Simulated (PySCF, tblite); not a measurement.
# C₄H₁₆B₂OP₂: geometry, infrared bands and NMR shifts

What infrared bands and NMR shifts should C₄H₁₆B₂OP₂ (`CO[B-]1(C(C)C)[PH2+][BH2-][PH2+]1`) show?

Programs: tblite 0.8.0 and PySCF 2.14.0, with density-fitted response routines of our own. Each step states its level of theory. These are calculated values for one molecule in the gas phase, unless marked as measured. Atoms count from 0, in the outputs and in this text.

## (1) Starting geometry

25 atoms, charge 0, multiplicity 1; geometry from: force field or distance geometry start.

Bonds of the start (Å): C0–O1 1.41, O1–B2 1.51, B2–C3 1.66, C3–C4 1.55, C3–C5 1.53, B2–P6 1.90, P6–B7 1.89, B7–P8 1.89, P8–B2 1.91, C0–H9 1.12, C0–H10 1.11, C0–H11 1.11, C3–H12 1.13, C4–H13 1.12, C4–H14 1.10, C4–H15 1.11, C5–H16 1.10, C5–H17 1.11, C5–H18 1.11, P6–H19 1.41, P6–H20 1.41, B7–H21 1.18, B7–H22 1.19, P8–H23 1.40, P8–H24 1.40.

## (2) Optimising the geometry with GFN2-xTB

What the job is given:

```
{"job": {"kind": "relax", "xc": "GFN2-xTB", "basis": "xTB"}, "charge": 0, "multiplicity": 1}
C     -0.311600     2.397800     1.136700
O      0.420600     1.848100     0.065000
B      0.376400     0.342400     0.047500
C     -1.166500    -0.234000    -0.126100
C     -1.251600    -1.777900    -0.194000
C     -1.877200     0.378300    -1.335500
P      1.332700    -0.408400     1.509600
B      2.434700    -1.046400     0.113700
P      1.524400    -0.261200    -1.348200
H     -1.411600     2.378300     0.919600
H     -0.120500     1.914200     2.115500
H     -0.036900     3.463800     1.242500
H     -1.737100     0.054900     0.801500
H     -0.757000    -2.165100    -1.119600
H     -0.792700    -2.247600     0.685400
H     -2.318200    -2.090300    -0.213300
H     -2.930200     0.048900    -1.365700
H     -1.376200     0.067800    -2.278100
H     -1.871500     1.490400    -1.268200
H      2.007700     0.553300     2.296700
H      0.677100    -1.418800     2.242500
H      3.537400    -0.627100     0.206100
H      2.395900    -2.232000     0.055900
H      2.253200     0.782700    -1.929000
H      0.987700    -1.188000    -2.251500
```

On the command line:

```sh
$ OMP_NUM_THREADS=1 python probes_run.py task.json out
```

The driver reads the jobs from task.json and runs them one after another.

Log:

```text
step      E/eV     max force
  0    -769.61369    2.791
  1    -769.86537    1.714
  2    -770.09579    0.707
  3    -770.18322    0.623
  4    -770.29294    0.862
  5    -770.35598    0.737
  6    -770.40494    0.444
  7    -770.43040    0.362
  8    -770.44902    0.242
  9    -770.46457    0.268
 10    -770.47640    0.248
 11    -770.48369    0.175
 12    -770.48871    0.137
 13    -770.49286    0.147
 14    -770.49676    0.144
 15    -770.50101    0.181
 16    -770.50634    0.217
 17    -770.51286    0.196
 18    -770.51962    0.187
 19    -770.52517    0.130
 20    -770.52915    0.148
 21    -770.53224    0.137
 22    -770.53503    0.130
 23    -770.53779    0.108
 24    -770.54074    0.159
 25    -770.54379    0.145
 26    -770.54645    0.090
 27    -770.54848    0.089
 28    -770.55016    0.098
 29    -770.55171    0.117
 30    -770.55298    0.083
 31    -770.55388    0.059
 32    -770.55464    0.057
 33    -770.55553    0.092
 34    -770.55656    0.092
 35    -770.55747    0.081
 36    -770.55813    0.062
 37    -770.55873    0.051
 38    -770.55945    0.077
 39    -770.56023    0.071
 40    -770.56091    0.052
 41    -770.56146    0.057
 42    -770.56205    0.064
 43    -770.56279    0.072
 44    -770.56358    0.061
 45    -770.56424    0.050
 46    -770.56477    0.052
 47    -770.56527    0.051
 48    -770.56576    0.052
 49    -770.56621    0.042
 50    -770.56662    0.042
 51    -770.56706    0.040
 52    -770.56754    0.054
 53    -770.56797    0.049
 54    -770.56831    0.038
 55    -770.56860    0.036
 56    -770.56884    0.033
 57    -770.56903    0.030
 58    -770.56916    0.024
 59    -770.56927    0.030
 60    -770.56939    0.030
 61    -770.56954    0.025
 62    -770.56970    0.024
 63    -770.56988    0.028
 64    -770.57010    0.033
 65    -770.57038    0.039
 66    -770.57069    0.036
 67    -770.57101    0.034
 68    -770.57136    0.036
 69    -770.57175    0.041
 70    -770.57215    0.048
 71    -770.57254    0.051
 72    -770.57296    0.044
 73    -770.57344    0.045
 74    -770.57391    0.045
 75    -770.57426    0.038
 76    -770.57452    0.036
 77    -770.57480    0.039
 78    -770.57529    0.053
 79    -770.57574    0.043
 80    -770.57610    0.030
 81    -770.57632    0.024
 82    -770.57653    0.033
 83    -770.57676    0.041
 84    -770.57699    0.037
 85    -770.57717    0.025
 86    -770.57732    0.026
 87    -770.57746    0.028
 88    -770.57762    0.028
 89    -770.57775    0.027
 90    -770.57786    0.021
 91    -770.57795    0.021
 92    -770.57806    0.022
 93    -770.57819    0.025
 94    -770.57830    0.030
 95    -770.57840    0.028
 96    -770.57847    0.021
 97    -770.57854    0.017
 98    -770.57860    0.022
 99    -770.57866    0.023
100    -770.57874    0.028
101    -770.57883    0.030
102    -770.57893    0.027
103    -770.57900    0.017
104    -770.57906    0.015
105    -770.57911    0.017
106    -770.57917    0.020
107    -770.57923    0.016
108    -770.57928    0.015
109    -770.57932    0.015
110    -770.57936    0.018
111    -770.57941    0.016
112    -770.57945    0.012
113    -770.57948    0.013
114    -770.57950    0.014
115    -770.57952    0.015
116    -770.57954    0.010
117    -770.57955    0.007
```

Step by step: (not every step is listed)

| step | energy from step 0 (eV) | largest force (eV/Å) |
| --- | --- | --- |
| 0 | 0.0000 | 2.7907 |
| 1 | -0.2517 | 1.7139 |
| 2 | -0.4821 | 0.7066 |
| 3 | -0.5695 | 0.6229 |
| 4 | -0.6793 | 0.8621 |
| 5 | -0.7423 | 0.7366 |
| 6 | -0.7912 | 0.4438 |
| 7 | -0.8167 | 0.3618 |
| 8 | -0.8353 | 0.2422 |
| 18 | -0.9059 | 0.1866 |
| 28 | -0.9365 | 0.0977 |
| 38 | -0.9458 | 0.0775 |
| 48 | -0.9521 | 0.0521 |
| 58 | -0.9555 | 0.0236 |
| 68 | -0.9577 | 0.0365 |
| 78 | -0.9616 | 0.0528 |
| 88 | -0.9639 | 0.0279 |
| 98 | -0.9649 | 0.0219 |
| 108 | -0.9656 | 0.0146 |
| 112 | -0.9658 | 0.0121 |
| 113 | -0.9658 | 0.0127 |
| 114 | -0.9658 | 0.0144 |
| 115 | -0.9658 | 0.0153 |
| 116 | -0.9658 | 0.0102 |
| 117 | -0.9659 | 0.0073 |

Distances of close pairs at the start and the end, largest changes first:

```
  bond  before (Å)  after (Å)  change (Å)
 B2–P6       1.902      2.113      +0.211
 O1–B2       1.506      1.411      -0.096
 P6–B7       1.889      1.957      +0.067
 B7–P8       1.893      1.958      +0.065
 B2–P8       1.905      1.965      +0.059
 B2–C3       1.656      1.620      -0.036
C3–H12       1.127      1.097      -0.030
C4–H13       1.119      1.092      -0.027
```

The final coordinates are the input of the step that follows.

## (3) Vibrational analysis with GFN2-xTB

What the job is given:

```
{"job": {"kind": "ir", "xc": "GFN2-xTB", "basis": "xTB"}, "charge": 0, "multiplicity": 1}
C     -0.359454     2.557119     1.102502
O      0.405480     1.801037     0.204171
B      0.176617     0.418305     0.041768
C     -1.298693    -0.235119    -0.103303
C     -1.217372    -1.761538    -0.159699
C     -1.992922     0.286831    -1.366510
P      1.374835    -0.543734     1.491978
B      2.465645    -1.336490     0.074238
P      1.568381    -0.167608    -1.215230
H     -1.404116     2.620891     0.782400
H     -0.328964     2.114175     2.106671
H      0.065721     3.560822     1.140143
H     -1.925285     0.033618     0.756195
H     -0.612003    -2.074254    -1.012503
H     -0.755090    -2.155672     0.747200
H     -2.206011    -2.206805    -0.260521
H     -2.992780    -0.133204    -1.465114
H     -1.416544     0.011642    -2.249260
H     -2.073939     1.370922    -1.342523
H      2.101548     0.445210     2.142572
H      1.125864    -1.311762     2.630458
H      3.631849    -1.167207     0.172810
H      2.128185    -2.458494    -0.119140
H      2.273701     0.960390    -1.594673
H      1.254412    -0.604931    -2.495493
```

Log:

```text
mode    cm-1     km/mol
  1      68.0      0.98
  2      77.5      1.20
  3      94.9      3.92
  4     119.3      0.79
  5     133.8      1.42
  6     140.0      2.04
  7     161.5     11.02
  8     192.4     42.61
  9     209.5      1.01
 10     228.3      1.24
 11     240.8      3.59
 12     259.4      5.97
 13     293.2      2.86
 14     309.3     14.36
 15     365.3     29.40
 16     389.7     19.25
 17     430.4      1.79
 18     465.8     54.39
 19     519.7      2.02
 20     535.9      4.70
 21     569.2     16.76
 22     594.9      7.78
 23     614.9      6.43
 24     656.4     28.66
 25     723.4     60.60
 26     776.3     13.62
 27     850.7     35.19
 28     880.7     16.76
 29     927.0      8.32
 30     932.5    109.29
 31     942.9      6.02
 32     989.2      6.22
 33     993.0     56.37
 34    1067.3     44.95
 35    1081.9    121.23
 36    1096.2     20.78
 37    1118.7    168.65
 38    1126.4      1.86
 39    1132.2     20.38
 40    1158.7     17.41
 41    1162.9     53.52
 42    1176.3      4.06
 43    1280.7      9.62
 44    1311.6      0.20
 45    1403.1      1.36
 46    1411.2      0.28
 47    1418.4      1.13
 48    1478.7      2.19
 49    1488.1      1.09
 50    1489.1      1.64
 51    1497.1      1.66
 52    1505.1      3.31
 53    1505.8      2.66
 54    2236.3    251.41
 55    2293.0    190.22
 56    2313.4    198.04
 57    2358.7    175.47
 58    2479.2     95.79
 59    2519.9    119.73
 60    2886.5     42.35
 61    2911.9     43.96
 62    2933.4     53.44
 63    2977.1     49.92
 64    2983.2     54.11
 65    2990.8     32.17
 66    3004.4     68.89
 67    3010.0     16.16
 68    3014.2     65.26
 69    3036.6     30.67
```

Which atoms move in the most intense modes:

```
cm⁻¹  km/mol                                   atoms
 932   109.3             H22 55 %, H21 15 %, B7 12 %
1082   121.2  H19 26 %, H20 23 %, H23 21 %, H24 20 %
1119   168.7               O1 34 %, C0 21 %, B2 12 %
2236   251.4                                H20 94 %
2293   190.2                                H24 94 %
2313   198.0                                H19 93 %
2359   175.5                                H23 94 %
2520   119.7                                H21 91 %
```

## (4) Nuclear shieldings: PBE0/pcSseg-1

The job, as its differences from that of step 3:

```diff
@@ -1,2 +1,2 @@
-{"job": {"kind": "ir", "xc": "GFN2-xTB", "basis": "xTB"}, "charge": 0, "multiplicity": 1}
+{"job": {"kind": "nmr", "xc": "PBE0", "basis": "pcSseg-1"}, "charge": 0, "multiplicity": 1}
 C     -0.359454     2.557119     1.102502
```

Method: GIAO PBE0/pcSseg-1 NMR shielding, non-relativistic, gas phase.

Log:

```text
coarse grid: 20776 points
cycle   1  E = -968.8463345984  dE =  9.546e-01  |g| = 7.497e-01  |ddm| = 4.363e+00
cycle   2  E = -968.6874516481  dE =  1.589e-01  |g| = 1.156e+00  |ddm| = 2.691e+00
cycle   3  E = -968.9755520045  dE = -2.881e-01  |g| = 1.529e-01  |ddm| = 1.962e+00
cycle   4  E = -968.9802007031  dE = -4.649e-03  |g| = 5.161e-02  |ddm| = 2.252e-01
cycle   5  E = -968.9808784705  dE = -6.778e-04  |g| = 1.033e-02  |ddm| = 6.536e-02
cycle   6  E = -968.9809022164  dE = -2.375e-05  |g| = 4.025e-03  |ddm| = 2.005e-02
cycle   7  E = -968.9809066124  dE = -4.396e-06  |g| = 5.309e-04  |ddm| = 5.762e-03
final grid: 188264 points
cycle   8  E = -969.0436505186  dE = -7.607e-05  |g| = 1.137e-02  |ddm| = 5.317e-02
cycle   9  E = -969.0436324944  dE =  1.802e-05  |g| = 1.480e-02  |ddm| = 2.368e-02
cycle  10  E = -969.0436805346  dE = -4.804e-05  |g| = 1.803e-03  |ddm| = 1.442e-02
cycle  11  E = -969.0436811912  dE = -6.566e-07  |g| = 3.008e-04  |ddm| = 2.374e-03
cycle  12  E = -969.0436812089  dE = -1.767e-08  |g| = 1.138e-04  |ddm| = 5.693e-04
cycle  13  E = -969.0436812118  dE = -2.987e-09  |g| = 3.186e-05  |ddm| = 1.836e-04
cycle  14  E = -969.0436812121  dE = -2.544e-10  |g| = 7.430e-06  |ddm| = 5.075e-05
converged SCF energy = -969.0436812121

GIAO shielding tensors (ppm)
atom      isotropic    diamagn.    paramagn.     s11        s22        s33       span
  0 C      133.846     244.509    -110.663    107.534    112.079    181.925     74.391
  1 O      270.781     395.142    -124.361    204.157    266.020    342.166    138.009
  2 B       87.211     186.618     -99.406     73.760     88.576     99.298     25.538
  3 C      166.615     250.904     -84.290    158.335    164.704    176.805     18.470
  4 C      162.100     249.317     -87.218    146.084    155.621    184.594     38.510
  5 C      168.343     247.714     -79.371    158.053    159.782    187.195     29.143
  6 P      483.315     970.501    -487.186    377.713    529.895    542.336    164.622
  7 B      145.628     194.106     -48.478    129.616    152.792    154.475     24.858
  8 P      463.006     970.438    -507.432    363.118    496.096    529.805    166.687
  9 H       28.139      30.214      -2.075     23.188     27.187     34.042     10.854
 10 H       28.476      30.678      -2.202     24.950     26.471     34.008      9.057
 11 H       28.075      28.600      -0.525     23.500     25.617     35.108     11.608
 12 H       30.703      34.205      -3.501     28.035     28.485     35.589      7.554
 13 H       31.122      32.259      -1.138     27.334     31.300     34.732      7.398
 14 H       30.680      32.347      -1.667     25.660     30.810     35.572      9.911
 15 H       30.528      30.572      -0.044     26.027     27.690     37.869     11.842
 16 H       30.759      29.956       0.803     26.252     27.805     38.220     11.968
 17 H       31.398      31.815      -0.417     27.039     31.003     36.153      9.114
 18 H       30.619      31.156      -0.537     25.158     29.513     37.186     12.028
 19 H       28.726      32.871      -4.144     25.318     25.781     35.080      9.763
 20 H       27.776      31.417      -3.640     23.244     24.511     35.575     12.332
 21 H       29.509      29.219       0.290     24.904     27.538     36.084     11.180
 22 H       29.494      29.417       0.077     26.750     27.995     33.738      6.987
 23 H       28.343      32.530      -4.187     24.720     25.650     34.658      9.938
 24 H       27.567      31.421      -3.855     23.302     25.194     34.204     10.902
```

Run time: 3.2 min. Hardware: 1 thread, shared host.

Shifts follow as δ = σ(reference) − σ, with reference shieldings (ppm) from runs at the same level and on the same kind of geometry: 1H TMS 31.72, 13C TMS 186.9, 17O H2O 336.1, 31P H3PO4 318.4, 11B BF3·OEt2 100.1. The references are single molecules in the gas phase, so shifts against H2O, NH3, PH3, H3PO4 or CFCl3 are not on the usual liquid scales and can be off by tens of ppm. Atoms listed in one row are averaged.

| atoms | environment | σ (ppm) | δ (ppm) | δ scaled to CDCl3 |
| --- | --- | --- | --- | --- |
| C0 | methyl carbon bonded to O | 133.8 | 53.1 | 49.9 |
| C4, C5 | methyl carbon | 165.2 | 21.7 | 19.3 |
| C3 | sp3 CH bonded to B | 166.6 | 20.3 | 17.9 |
| H20, H24 | hydrogen on a phosphorus bonded to 2 B, in a 4-membered ring | 27.67 | 4.05 | – |
| H9, H10, H11 | hydrogen on a methyl carbon bonded to O | 28.23 | 3.49 | 3.39 |
| H19, H23 | hydrogen on a phosphorus bonded to 2 B, in a 4-membered ring | 28.53 | 3.18 | – |
| H22 | hydrogen on a boron bonded to 2 P, in a 4-membered ring | 29.49 | 2.22 | – |
| H21 | hydrogen on a boron bonded to 2 P, in a 4-membered ring | 29.51 | 2.21 | – |
| H12 | hydrogen on an sp3 CH bonded to B | 30.70 | 1.01 | 1.06 |
| H13, H14, H15, H16, H17, H18 | hydrogen on a methyl carbon | 30.85 | 0.87 | 0.92 |
| O1 | oxygen bonded to C, B | 270.8 | 65.3 | – |
| B2 | boron bonded to C, O, 2 P, in a 4-membered ring | 87.2 | 12.9 | – |
| B7 | boron bonded to 2 P, 2 H, in a 4-membered ring | 145.6 | -45.6 | – |
| P6, P8 | phosphorus bonded to 2 B, 2 H, in a 4-membered ring | 473.2 | -154.8 | – |

The scaled column applies a straight-line fit of computed shieldings to shifts measured in CDCl3 (root-mean-square error 0.16 ppm for H, 1.9 ppm for C).

Charges from the same density, by scheme (e):

| atoms | Mulliken | IAO | Hirshfeld | ESP fit |
| --- | --- | --- | --- | --- |
| C0 | -0.02 | -0.19 | -0.04 | -0.16 |
| O1 | -0.55 | -0.44 | -0.20 | -0.28 |
| B2 | 0.33 | 0.01 | 0.07 | -0.13 |
| C3 | -0.51 | -0.23 | -0.10 | 0.53 |
| C4, C5 | -0.22 | -0.40 | -0.12 | -0.68 |
| P6, P8 | -0.07 | 0.45 | 0.20 | 0.11 |
| B7 | -0.32 | -0.61 | -0.12 | -0.14 |

Mayer bond orders: C0–O1 0.92, O1–B2 1.05, B2–C3 0.91, C3–C4 1.04, C3–C5 1.04, B2–P6 0.64, P6–B7 0.84, B7–P8 0.81, P8–B2 0.80.

Ring of atoms B2, P6, B7, P8: NICS(0) -1.4, NICS(1) -2.0, NICS(1)zz 2.7 ppm (means of both faces).

## (5) Results

```
                                                                 quantity                                         value
                                strongest single infrared mode (GFN2-xTB)                         2236 cm⁻¹, 251 km/mol
                                             zero-point energy (GFN2-xTB)                                122.3 kcal/mol
  13C shifts against TMS (PBE0/pcSseg-1, means over atoms taken as alike)                          53.1, 21.7, 20.3 ppm
   1H shifts against TMS (PBE0/pcSseg-1, means over atoms taken as alike)  4.05, 3.49, 3.18, 2.22, 2.21, 1.01, 0.87 ppm
                                   17O shifts against H2O (PBE0/pcSseg-1)                                      65.3 ppm
                              11B shifts against BF3·OEt2 (PBE0/pcSseg-1)                               12.9, -45.6 ppm
31P shifts against H3PO4 (PBE0/pcSseg-1, means over atoms taken as alike)                                    -154.8 ppm
```

Relaxing lowered the energy by 0.966 eV in 117 steps; the close pair that moved most is B2–P6, from 1.902 to 2.113 Å. No mode is imaginary among the 69: a minimum at this level. The strongest single mode, at 2236 cm⁻¹, moves mainly H20. GFN2-xTB is a fitted tight-binding method: band positions and strengths are rough. Its intensities can rank the bands wrongly. The most deshielded carbon is C0 (methyl carbon bonded to O), at 53.1 ppm: deshielded by the electronegative neighbour. At PBE0/pcSseg-1: The largest span, 166 ppm, is at P6, P8, where the paramagnetic term is -497 ppm.
